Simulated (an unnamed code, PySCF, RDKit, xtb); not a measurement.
# GaBNH7O: a search for the lowest isomer, part 2 of 2

Given the formula GaBNH7O and nothing else, which arrangement of the atoms is the most stable in the gas at 298.15 K, and what are its properties?

xtb, the unnamed code and PySCF; isolated molecules. The steps go on from the part before.

### Step 11. c445b at MP2/def2-TZVPP

Contents of input.yaml:

```yaml
crystal:
  periodic: [false, false, false]
  atoms:
    - {symbol: B, position_ang: [-1.793060, -0.666074, -0.593547]}
    - {symbol: Ga, position_ang: [0.115909, 0.671076, -2.313693]}
    - {symbol: "N", position_ang: [0.989054, -0.805368, -3.600373]}
    - {symbol: O, position_ang: [-0.890302, -0.740619, -1.576414]}
    - {symbol: H, position_ang: [-2.350640, -1.676848, -0.236991]}
    - {symbol: H, position_ang: [-2.064477, 0.385245, -0.054221]}
    - {symbol: H, position_ang: [-0.703100, 1.581283, -3.308365]}
    - {symbol: H, position_ang: [1.326028, 1.127069, -1.410046]}
    - {symbol: H, position_ang: [1.989829, -0.946218, -3.473195]}
    - {symbol: H, position_ang: [0.494167, -1.638260, -3.274272]}
    - {symbol: H, position_ang: [0.798213, -0.676265, -4.592583]}
basis:
  gaussian:
    orbitals: def2-TZVPP
total_charge: 0
correlation:
  method: mp2
  frozen_orbitals: {H: 0, Ga: 9, B: 1, "N": 1, O: 1}
```

The run is started by

```sh
$ dft run input.yaml --threads 2 --pin off --max-ram 4350MiB --events-out events.jsonl --progress --plain --runs-dir runs
```

The log of the run, shortened:

```text
Warning: RAYON_NUM_THREADS=2 ignored (pool sized by the plan → 2); use --threads N
Functional definition: HF
  name "HF"
[...]
1427 factors; integrals over basis functions are off by at most 1.0e-3 eV
[...]
mean field -56639.76183281 eV, -2081.4728555463 hartree, gradient 1.2e-6 eV, S^2 0.000000; 0 other end points of the search recorded, 0 dependent functions left out
12 core orbitals not correlated: weight in the atoms' cores, before any rotation towards them, 1.000 or more for the frozen orbitals, at most 0.000 for the correlated occupied ones
reference -56639.76183281 eV, -2081.4728555463 hartree; 17, 17 occupied and 210, 210 virtual orbitals, 1427 factors
second order -22.16198824 eV of doubles, -0.00000000 eV of singles
Total energy: -56661.92382105 eV, -2082.2872935923 hartree
```

It took 6.3 s on 2 threads of Intel Xeon at 2.70GHz, shared host.

### Step 12. c315a at CCSD(T)/def2-SVP

Contents of input.yaml:

```yaml
basis:
  gaussian: {orbitals: def2-SVP}
crystal:
  periodic: [false, false, false]
  atoms:
    - symbol: B
      position_ang: [0.288390, 1.311794, -0.735868]
    - symbol: Ga
      position_ang: [1.133020, -0.660115, 0.802282]
    - symbol: N
      position_ang: [0.933983, -0.099249, -1.143406]
    - symbol: O
      position_ang: [0.389407, 1.202080, 0.828732]
    - symbol: H
      position_ang: [-0.485304, 1.285112, 1.234809]
    - symbol: H
      position_ang: [-0.875158, 1.357250, -1.060155]
    - symbol: H
      position_ang: [0.981005, 2.219089, -1.119837]
    - symbol: H
      position_ang: [0.310800, -0.689623, -1.690137]
    - symbol: H
      position_ang: [1.808529, -0.012808, -1.656473]
    - symbol: H
      position_ang: [-0.000075, -1.664571, 1.238147]
    - symbol: H
      position_ang: [2.630784, -0.653382, 1.270372]
correlation: {method: ccsd_t, frozen_orbitals: {H: 0, Ga: 9, B: 1, "N": 1, O: 1}}
```

The run is started by

```sh
$ dft run input.yaml --threads 2 --pin off --max-ram 4350MiB --events-out events.jsonl --progress --plain --runs-dir runs
```

The log of the run, shortened:

```text
Warning: RAYON_NUM_THREADS=2 ignored (pool sized by the plan → 2); use --threads N
Functional definition: HF
  name "HF"
[...]
1099 factors; integrals over basis functions are off by at most 1.3e-3 eV
[...]
mean field -56627.80901978 eV, -2081.0335977693 hartree, gradient 2.5e-6 eV, S^2 0.000000; 0 other end points of the search recorded, 0 dependent functions left out
12 core orbitals not correlated: weight in the atoms' cores, before any rotation towards them, 1.000 or more for the frozen orbitals, at most 0.000 for the correlated occupied ones
reference -56627.80901978 eV, -2081.0335977693 hartree; 17, 17 occupied and 80, 80 virtual orbitals, 1099 factors
second order -18.81556330 eV of doubles, -0.00000000 eV of singles
cycle   1  -18.94454960 eV  change   -1.3e-1 eV  update   1.1e-1
[...]
cycle   8  -19.64578465 eV  change    3.9e-5 eV  update   4.2e-5
perturbative correction -0.53226658 eV, -0.0195604359 hartree
Total energy: -56647.98707101 eV, -2081.7751274748 hartree
```

It took 11 s on 2 threads of Intel Xeon at 2.70GHz, shared host.

### Step 13. Free energies and the winner

Energies in kcal/mol from c315a; G adds the thermal terms to the CCSD(T)/def2-SVP + MP2/def2-TZVPP - MP2/def2-SVP energy.

```csv
label,SMILES,spin,B3LYP/6-31G*,HF/def2-SVP,MP2/def2-SVP,CCSD(T)/def2-SVP + MP2/def2-TZVPP - MP2/def2-SVP,G,share at equilibrium,T1
c315a,[BH2]1[NH2][GaH2][OH]1 ‡,singlet,0.0,0.0,0.0,0.0,0.0,66.8 %,0.011
c495a,NB[OH+][GaH3-],singlet,1.3,-3.9,4.4,4.8,0.5,28.9 %,0.013
c445b,B[O][GaH2-][NH3+],singlet,-0.5,-1.9,3.7,4.9,1.9,2.5 %,0.014
c595b,OB[NH2+][GaH3-],singlet,1.8,-1.8,4.7,5.5,2.2,1.7 %,0.013
```

‡ marks the bonded skeleton alone, with all bonds drawn single: no Lewis structure was assigned that passes a check against the bond lengths.

Lowest found: c315a, `[BH2]1[NH2][GaH2][OH]1` ‡, a singlet of point group C1. Bond lengths: B1–N3 1.604 Å, Ga2–N3 2.035 Å, B1–O4 1.572 Å, Ga2–O4 2.005 Å, O4–H5 0.968 Å, B1–H6 1.209 Å, B1–H7 1.204 Å, N3–H8 1.018 Å, N3–H9 1.018 Å, Ga2–H10 1.576 Å, Ga2–H11 1.569 Å. Some angles: B1–N3–Ga2 92.2°, N3–B1–O4 99.5°, N3–Ga2–O4 73.8°, B1–O4–Ga2 94.3°, B1–N3–H8 113.6°, B1–N3–H9 113.5°, Ga2–N3–H8 114.4°, Ga2–N3–H9 114.9°, N3–B1–H6 110.6°, N3–B1–H7 110.5°.

```xyz
11

B     0.2884    1.3118   -0.7359
Ga    1.1330   -0.6601    0.8023
N     0.9340   -0.0992   -1.1434
O     0.3894    1.2021    0.8287
H    -0.4853    1.2851    1.2348
H    -0.8752    1.3573   -1.0602
H     0.9810    2.2191   -1.1198
H     0.3108   -0.6896   -1.6901
H     1.8085   -0.0128   -1.6565
H    -0.0001   -1.6646    1.2381
H     2.6308   -0.6534    1.2704
```

‡ marks the bonded skeleton alone, with all bonds drawn single: no Lewis structure was assigned that passes a check against the bond lengths.

### Step 14. Density, orbitals and dipole (PBE0/def2-TZVPD)

Contents of input.yaml:

```yaml
crystal:
  periodic: [false, false, false]
  atoms:
    - {symbol: B, position_ang: [0.288390, 1.311794, -0.735868]}
    - {symbol: Ga, position_ang: [1.133020, -0.660115, 0.802282]}
    - {symbol: "N", position_ang: [0.933983, -0.099249, -1.143406]}
    - {symbol: O, position_ang: [0.389407, 1.202080, 0.828732]}
    - {symbol: H, position_ang: [-0.485304, 1.285112, 1.234809]}
    - {symbol: H, position_ang: [-0.875158, 1.357250, -1.060155]}
    - {symbol: H, position_ang: [0.981005, 2.219089, -1.119837]}
    - {symbol: H, position_ang: [0.310800, -0.689623, -1.690137]}
    - {symbol: H, position_ang: [1.808529, -0.012808, -1.656473]}
    - {symbol: H, position_ang: [-0.000075, -1.664571, 1.238147]}
    - {symbol: H, position_ang: [2.630784, -0.653382, 1.270372]}
basis:
  gaussian: {orbitals: def2-TZVPD}
total_charge: 0
hamiltonian: {xc: pbe0}
output: {forces: true, orbitals: {seedname: orbitals}}
```

The run is started by

```sh
$ dft run input.yaml --threads 2 --pin off --max-ram 4350MiB --events-out events.jsonl --progress --plain --runs-dir runs
```

The log of the run, shortened:

```text
Warning: RAYON_NUM_THREADS=2 ignored (pool sized by the plan → 2); use --threads N
Functional definition: PBE0
  name "PBE0"
[...]
1309 factors; their error is unknown
[...]
mean field -56697.60596202 eV, -2083.5985880867 hartree, gradient 9.8e-6 eV, S^2 0.000000; 0 other end points of the search recorded, 0 dependent functions left out
[...]
reference -56697.60600711 eV, -2083.5985897436 hartree; 29, 29 occupied and 202, 202 virtual orbitals, 1309 factors
[...]
Atom 6 at     0.981005     2.219089    -1.119837 Å, force    -0.001866     0.037097     0.000813 eV/Å
Atom 7 at     0.310800    -0.689623    -1.690137 Å, force     0.163594     0.165799     0.119901 eV/Å
Atom 8 at     1.808529    -0.012808    -1.656473 Å, force    -0.235283    -0.017081     0.111836 eV/Å
Atom 9 at    -0.000075    -1.664571     1.238147 Å, force     0.093914     0.090899    -0.039022 eV/Å
Atom 10 at     2.630784    -0.653382     1.270372 Å, force    -0.120023     0.010867    -0.040294 eV/Å
Dipole moment:    -0.062256    -0.372684    -0.134256 e Å
```

It took 8.1 s on 2 threads of Intel Xeon at 2.70GHz, shared host; peak memory 0.67 GiB.

### Step 15. Frequencies after a tight-binding relaxation (GFN2-xTB)

Contents of start.xyz:

```xyz
11
c315a
B      0.288390     1.311794    -0.735868
Ga     1.133020    -0.660115     0.802282
N      0.933983    -0.099249    -1.143406
O      0.389407     1.202080     0.828732
H     -0.485304     1.285112     1.234809
H     -0.875158     1.357250    -1.060155
H      0.981005     2.219089    -1.119837
H      0.310800    -0.689623    -1.690137
H      1.808529    -0.012808    -1.656473
H     -0.000075    -1.664571     1.238147
H      2.630784    -0.653382     1.270372
```

The run is started by

```sh
$ xtb start.xyz --gfn 2 --ohess tight
```

The log of the run, shortened:

```text
[...]
         ::                     SUMMARY                     ::
         :::::::::::::::::::::::::::::::::::::::::::::::::::::
         :: total energy             -13.060775181007 Eh    ::
         :: gradient norm              0.000250358743 Eh/a0 ::
         :: HOMO-LUMO gap              6.667591228438 eV    ::
         ::.................................................::
         :: SCC energy               -13.152172727377 Eh    ::
         :: -> isotropic ES            0.070209458608 Eh    ::
         :: -> anisotropic ES          0.008194370350 Eh    ::
         :: -> anisotropic XC          0.001153177059 Eh    ::
         :: -> dispersion             -0.006118944517 Eh    ::
         :: repulsion energy           0.091397546371 Eh    ::
         :: add. restraining           0.000000000000 Eh    ::
         :: total charge              -0.000000000000 e     ::
         :::::::::::::::::::::::::::::::::::::::::::::::::::::
[...]
          | TOTAL ENERGY              -13.060775181007 Eh   |
          | TOTAL ENTHALPY            -12.978868215751 Eh   |
          | TOTAL FREE ENERGY         -13.016800362781 Eh   |
          | GRADIENT NORM               0.000250350930 Eh/α |
[...]
```

### Step 16. Electronic excitations (TD-PBE0/def2-SVPD)

An in-house driver calls PySCF's response routines at TD-PBE0/def2-SVPD; it has no typed input.

The log of the run:

```text
coarse grid: 40200 points
cycle   1  E = -2083.0853469182  dE = -3.657e-01  |g| = 7.464e-01  |ddm| = 4.658e+00
cycle   2  E = -2082.9606184314  dE =  1.247e-01  |g| = 1.127e+00  |ddm| = 2.871e+00
cycle   3  E = -2083.1803714544  dE = -2.198e-01  |g| = 1.114e-01  |ddm| = 1.678e+00
cycle   4  E = -2083.1824829792  dE = -2.112e-03  |g| = 4.385e-02  |ddm| = 2.324e-01
cycle   5  E = -2083.1827388703  dE = -2.559e-04  |g| = 7.431e-03  |ddm| = 6.390e-02
cycle   6  E = -2083.1827497760  dE = -1.091e-05  |g| = 3.235e-03  |ddm| = 2.046e-02
cycle   7  E = -2083.1827519203  dE = -2.144e-06  |g| = 6.321e-04  |ddm| = 5.353e-03
final grid: 84304 points
cycle   8  E = -2083.1827647356  dE =  2.386e-08  |g| = 8.330e-04  |ddm| = 5.519e-03
cycle   9  E = -2083.1827645912  dE =  1.443e-07  |g| = 1.175e-03  |ddm| = 2.359e-03
cycle  10  E = -2083.1827648840  dE = -2.927e-07  |g| = 6.590e-05  |ddm| = 1.456e-03
cycle  11  E = -2083.1827648849  dE = -9.404e-10  |g| = 8.661e-06  |ddm| = 1.083e-04
converged SCF energy = -2083.1827648849

Static polarisability (au): isotropic 58.423, principal 52.526 58.088 64.655

Singlet excitations
state   eV       nm        f      main configurations
  1   6.2920    197.1   0.00184   H->L 0.94
  2   6.7766    183.0   0.02505   H->L+1 0.90
  3   6.8027    182.3   0.00578   H-1->L 0.92
  4   6.9187    179.2   0.00911   H-2->L 0.93
  5   7.4534    166.3   0.02773   H-1->L+1 0.97
  6   7.5218    164.8   0.02857   H-2->L+1 0.93
  7   7.7260    160.5   0.00989   H->L+2 0.88
  8   8.0974    153.1   0.03355   H->L+3 0.77, H->L+4 0.16

Triplet excitations (Tamm-Dancoff, eV): 6.0233 6.4430 6.5624
```

The roots found:

```csv
excited state,energy (eV),strength
1,6.292,0.0018
2,6.777,0.0250
3,6.803,0.0058
4,6.919,0.0091
5,7.453,0.0277
6,7.522,0.0286
7,7.726,0.0099
8,8.097,0.0336
```

### Step 17. NMR shieldings (GIAO PBE0/pcSseg-1)

An in-house driver calls PySCF's response routines at GIAO PBE0/pcSseg-1; it has no typed input.

The log of the run:

```text
coarse grid: 40200 points
cycle   1  E = -2083.1773110200  dE = -3.822e-01  |g| = 1.116e+00  |ddm| = 2.859e+00
cycle   2  E = -2083.0253194067  dE =  1.520e-01  |g| = 1.469e+00  |ddm| = 1.388e+00
cycle   3  E = -2083.3067794376  dE = -2.815e-01  |g| = 1.820e-01  |ddm| = 9.851e-01
cycle   4  E = -2083.3121200214  dE = -5.341e-03  |g| = 7.156e-02  |ddm| = 1.440e-01
cycle   5  E = -2083.3127236235  dE = -6.036e-04  |g| = 9.033e-03  |ddm| = 4.177e-02
cycle   6  E = -2083.3127369049  dE = -1.328e-05  |g| = 4.030e-03  |ddm| = 8.573e-03
cycle   7  E = -2083.3127400530  dE = -3.148e-06  |g| = 8.216e-04  |ddm| = 2.753e-03
final grid: 84304 points
cycle   8  E = -2083.3127534680  dE =  7.513e-08  |g| = 1.065e-03  |ddm| = 1.681e-03
cycle   9  E = -2083.3127532270  dE =  2.410e-07  |g| = 1.519e-03  |ddm| = 1.834e-03
cycle  10  E = -2083.3127537113  dE = -4.843e-07  |g| = 8.081e-05  |ddm| = 1.045e-03
cycle  11  E = -2083.3127537128  dE = -1.506e-09  |g| = 1.293e-05  |ddm| = 6.623e-05
cycle  12  E = -2083.3127537128  dE = -1.955e-11  |g| = 3.574e-06  |ddm| = 8.411e-06
converged SCF energy = -2083.3127537128

GIAO shielding tensors (ppm)
atom      isotropic    diamagn.    paramagn.     s11        s22        s33       span
  0 B      101.715     187.686     -85.971     86.506     97.877    120.762     34.256
  1 Ga    1457.007    2638.556   -1181.550   1313.430   1421.406   1636.184    322.753
  2 N      223.290     320.119     -96.829    192.032    231.647    246.191     54.159
  3 O      298.547     393.951     -95.405    238.510    301.170    355.960    117.451
  4 H       29.652      31.829      -2.177     21.896     24.586     42.473     20.577
  5 H       27.745      30.064      -2.320     24.032     28.159     31.042      7.010
  6 H       27.706      29.314      -1.607     23.941     28.071     31.107      7.167
  7 H       29.339      31.844      -2.506     23.896     25.114     39.007     15.111
  8 H       29.327      30.289      -0.963     24.028     24.840     39.112     15.085
  9 H       26.087      28.335      -2.248     20.752     21.238     36.272     15.520
 10 H       26.155      27.765      -1.610     20.845     21.042     36.577     15.732
```

Isotropic shieldings (absolute, not shifts):

```csv
atoms,shielding (ppm)
B1,101.7
Ga2,1457.0
N3,223.3
O4,298.5
H5,29.65
H6,27.74
H7,27.71
H8,29.34
H9,29.33
H10,26.09
H11,26.15
```

### Step 18. The cation at the same geometry (PBE0/def2-TZVPD)

Contents of input.yaml:

```yaml
crystal:
  periodic: [false, false, false]
  atoms:
    - symbol: B
      position_ang: [0.288390, 1.311794, -0.735868]
    - symbol: Ga
      position_ang: [1.133020, -0.660115, 0.802282]
    - symbol: N
      position_ang: [0.933983, -0.099249, -1.143406]
    - symbol: O
      position_ang: [0.389407, 1.202080, 0.828732]
    - symbol: H
      position_ang: [-0.485304, 1.285112, 1.234809]
    - symbol: H
      position_ang: [-0.875158, 1.357250, -1.060155]
    - symbol: H
      position_ang: [0.981005, 2.219089, -1.119837]
    - symbol: H
      position_ang: [0.310800, -0.689623, -1.690137]
    - symbol: H
      position_ang: [1.808529, -0.012808, -1.656473]
    - symbol: H
      position_ang: [-0.000075, -1.664571, 1.238147]
    - symbol: H
      position_ang: [2.630784, -0.653382, 1.270372]
basis:
  gaussian:
    orbitals: def2-TZVPD
total_charge: 1
hamiltonian:
  xc: pbe0
magnetization:
  spin_polarized: true
  initial_magnetization: 1
```

The run is started by

```sh
$ dft run input.yaml --threads 2 --pin off --max-ram 4350MiB --events-out events.jsonl --progress --plain --runs-dir runs
```

The log of the run, shortened:

```text
Warning: RAYON_NUM_THREADS=2 ignored (pool sized by the plan → 2); use --threads N
Functional definition: PBE0
  name "PBE0"
[...]
1309 factors; their error is unknown
[...]
mean field -56687.61843538 eV, -2083.2315532524 hartree, gradient 1.8e-5 eV, S^2 0.756763; 2 other end points of the search recorded, 0 dependent functions left out
reference -56687.61847455 eV, -2083.2315546918 hartree; 29, 28 occupied and 202, 203 virtual orbitals, 1309 factors
Total energy: -56687.61847455 eV, -2083.2315546918 hartree
```

Run time: 15 s. Hardware: 2 threads of Intel Xeon at 2.70GHz, shared host; peak memory 0.81 GiB.

Difference from the parent: 9.99 eV.

### Step 19. The anion at the same geometry (PBE0/def2-TZVPD)

Contents of input.yaml:

```yaml
crystal:
  periodic: [false, false, false]
  atoms:
    - {symbol: B, position_ang: [0.288390, 1.311794, -0.735868]}
    - {symbol: Ga, position_ang: [1.133020, -0.660115, 0.802282]}
    - {symbol: N, position_ang: [0.933983, -0.099249, -1.143406]}
    - {symbol: O, position_ang: [0.389407, 1.202080, 0.828732]}
    - {symbol: H, position_ang: [-0.485304, 1.285112, 1.234809]}
    - {symbol: H, position_ang: [-0.875158, 1.357250, -1.060155]}
    - {symbol: H, position_ang: [0.981005, 2.219089, -1.119837]}
    - {symbol: H, position_ang: [0.310800, -0.689623, -1.690137]}
    - {symbol: H, position_ang: [1.808529, -0.012808, -1.656473]}
    - {symbol: H, position_ang: [-0.000075, -1.664571, 1.238147]}
    - {symbol: H, position_ang: [2.630784, -0.653382, 1.270372]}
basis:
  gaussian: {orbitals: def2-TZVPD}
total_charge: -1
magnetization: {spin_polarized: true, initial_magnetization: 1}
hamiltonian: {xc: pbe0}
scf: {lower_state_search: "off"}
```

The run is started by

```sh
$ dft run input.yaml --threads 2 --pin off --max-ram 4350MiB --events-out events.jsonl --progress --plain --runs-dir runs
```

The log of the run, shortened:

```text
Warning: RAYON_NUM_THREADS=2 ignored (pool sized by the plan → 2); use --threads N
Functional definition: PBE0
  name "PBE0"
[...]
1309 factors; their error is unknown
[...]
mean field -56696.94104701 eV, -2083.5741529106 hartree, gradient 2.8e-6 eV, S^2 0.751157; 0 other end points of the search recorded, 0 dependent functions left out
reference -56696.94109233 eV, -2083.5741545760 hartree; 30, 29 occupied and 201, 202 virtual orbitals, 1309 factors
Total energy: -56696.94109233 eV, -2083.5741545760 hartree
Checks for a lower state left out: stability, starts, cluster_reference, orbital_swaps, neighbouring_geometries, increment
```

It took 10 s on 2 threads of Intel Xeon at 2.70GHz, shared host; peak memory 0.74 GiB.

Parent less the species with the added electron: -0.66 eV. The extra electron isn't bound at this geometry, so the number measures the basis, not the molecule.

### Step 20. The triplet at the same geometry (PBE0/def2-TZVPD)

Contents of input.yaml:

```yaml
crystal:
  periodic: [false, false, false]
  atoms:
    - symbol: B
      position_ang: [0.288390, 1.311794, -0.735868]
    - symbol: Ga
      position_ang: [1.133020, -0.660115, 0.802282]
    - symbol: "N"
      position_ang: [0.933983, -0.099249, -1.143406]
    - symbol: O
      position_ang: [0.389407, 1.202080, 0.828732]
    - symbol: H
      position_ang: [-0.485304, 1.285112, 1.234809]
    - symbol: H
      position_ang: [-0.875158, 1.357250, -1.060155]
    - symbol: H
      position_ang: [0.981005, 2.219089, -1.119837]
    - symbol: H
      position_ang: [0.310800, -0.689623, -1.690137]
    - symbol: H
      position_ang: [1.808529, -0.012808, -1.656473]
    - symbol: H
      position_ang: [-0.000075, -1.664571, 1.238147]
    - symbol: H
      position_ang: [2.630784, -0.653382, 1.270372]
basis:
  gaussian: {orbitals: def2-TZVPD}
magnetization: {spin_polarized: true, initial_magnetization: 2}
hamiltonian: {xc: {name: PBE0}}
```

The run is started by

```sh
$ dft run input.yaml --threads 2 --pin off --max-ram 4350MiB --events-out events.jsonl --progress --plain --runs-dir runs
```

The log of the run, shortened:

```text
Warning: RAYON_NUM_THREADS=2 ignored (pool sized by the plan → 2); use --threads N
Functional definition: PBE0
  name "PBE0"
[...]
1309 factors; their error is unknown
[...]
mean field -56691.58154289 eV, -2083.3771947670 hartree, gradient 6.6e-6 eV, S^2 2.006665; 7 other end points of the search recorded, 0 dependent functions left out
reference -56691.58159097 eV, -2083.3771965342 hartree; 30, 28 occupied and 201, 203 virtual orbitals, 1309 factors
Total energy: -56691.58159097 eV, -2083.3771965342 hartree
```

Wall time 28 s (2 threads of Intel Xeon at 2.70GHz, shared host); peak memory 0.82 GiB.

It lies 6.02 eV above the singlet.

### Step 21. What came out

What follows sums up all 2 parts.

| quantity | value |
| --- | --- |
| lowest structure found | [BH2]1[NH2][GaH2][OH]1 ‡, singlet, C1 |
| next finalist | NB[OH+][GaH3-], singlet, 0.5 kcal/mol higher in G |
| share at equilibrium, among the finalists | 66.8 % |
| funnel | 63 starts, 33 minima at GFN2-xTB, 16 screening runs, 2 rescued, 6 relaxed, 4 ranked |
| harmonic wavenumbers, lowest and highest (B3LYP/6-31G*) | 73 and 3793 cm⁻¹ |
| rotational constants, same geometry | 0.2721, 0.1316, 0.09686 cm⁻¹ |
| dipole moment (PBE0/def2-TZVPD) | 1.93 D |
| HOMO energy (PBE0/def2-TZVPD) | -7.91 eV |
| LUMO energy (PBE0/def2-TZVPD) | -0.53 eV |
| HOMO–LUMO gap (PBE0/def2-TZVPD) | 7.38 eV |
| lowest excitation (TD-PBE0/def2-SVPD) | 6.29 eV (f = 0.002) |
| strongest of the states computed, same level | 8.10 eV (f = 0.034) |
| lowest triplet excitation, same level, Tamm-Dancoff | 6.02 eV |
| vertical ionisation energy | 9.99 eV |
| vertical electron affinity | -0.66 eV (unbound: the value depends on the basis) |
| vertical triplet less singlet | +6.02 eV |

`[BH2]1[NH2][GaH2][OH]1` ‡ comes out lowest. Its margin of 0.5 kcal/mol is inside the likely error of CCSD(T)/def2-SVP + MP2/def2-TZVPP - MP2/def2-SVP with harmonic terms (about 1.5 kcal/mol), so the order of the first two is not settled. MP2/def2-SVP already puts its bonding pattern lowest among the structures in one piece; B3LYP/6-31G* favours the singlet B[O][GaH2-][NH3+]; HF/def2-SVP favours the singlet NB[OH+][GaH3-]. Lowest found is not proven lowest: the search is finite, and each finalist counts with one conformer. Patterns outside the rules of the enumeration were met only by chance.

‡ marks the bonded skeleton alone, with all bonds drawn single: no Lewis structure was assigned that passes a check against the bond lengths.
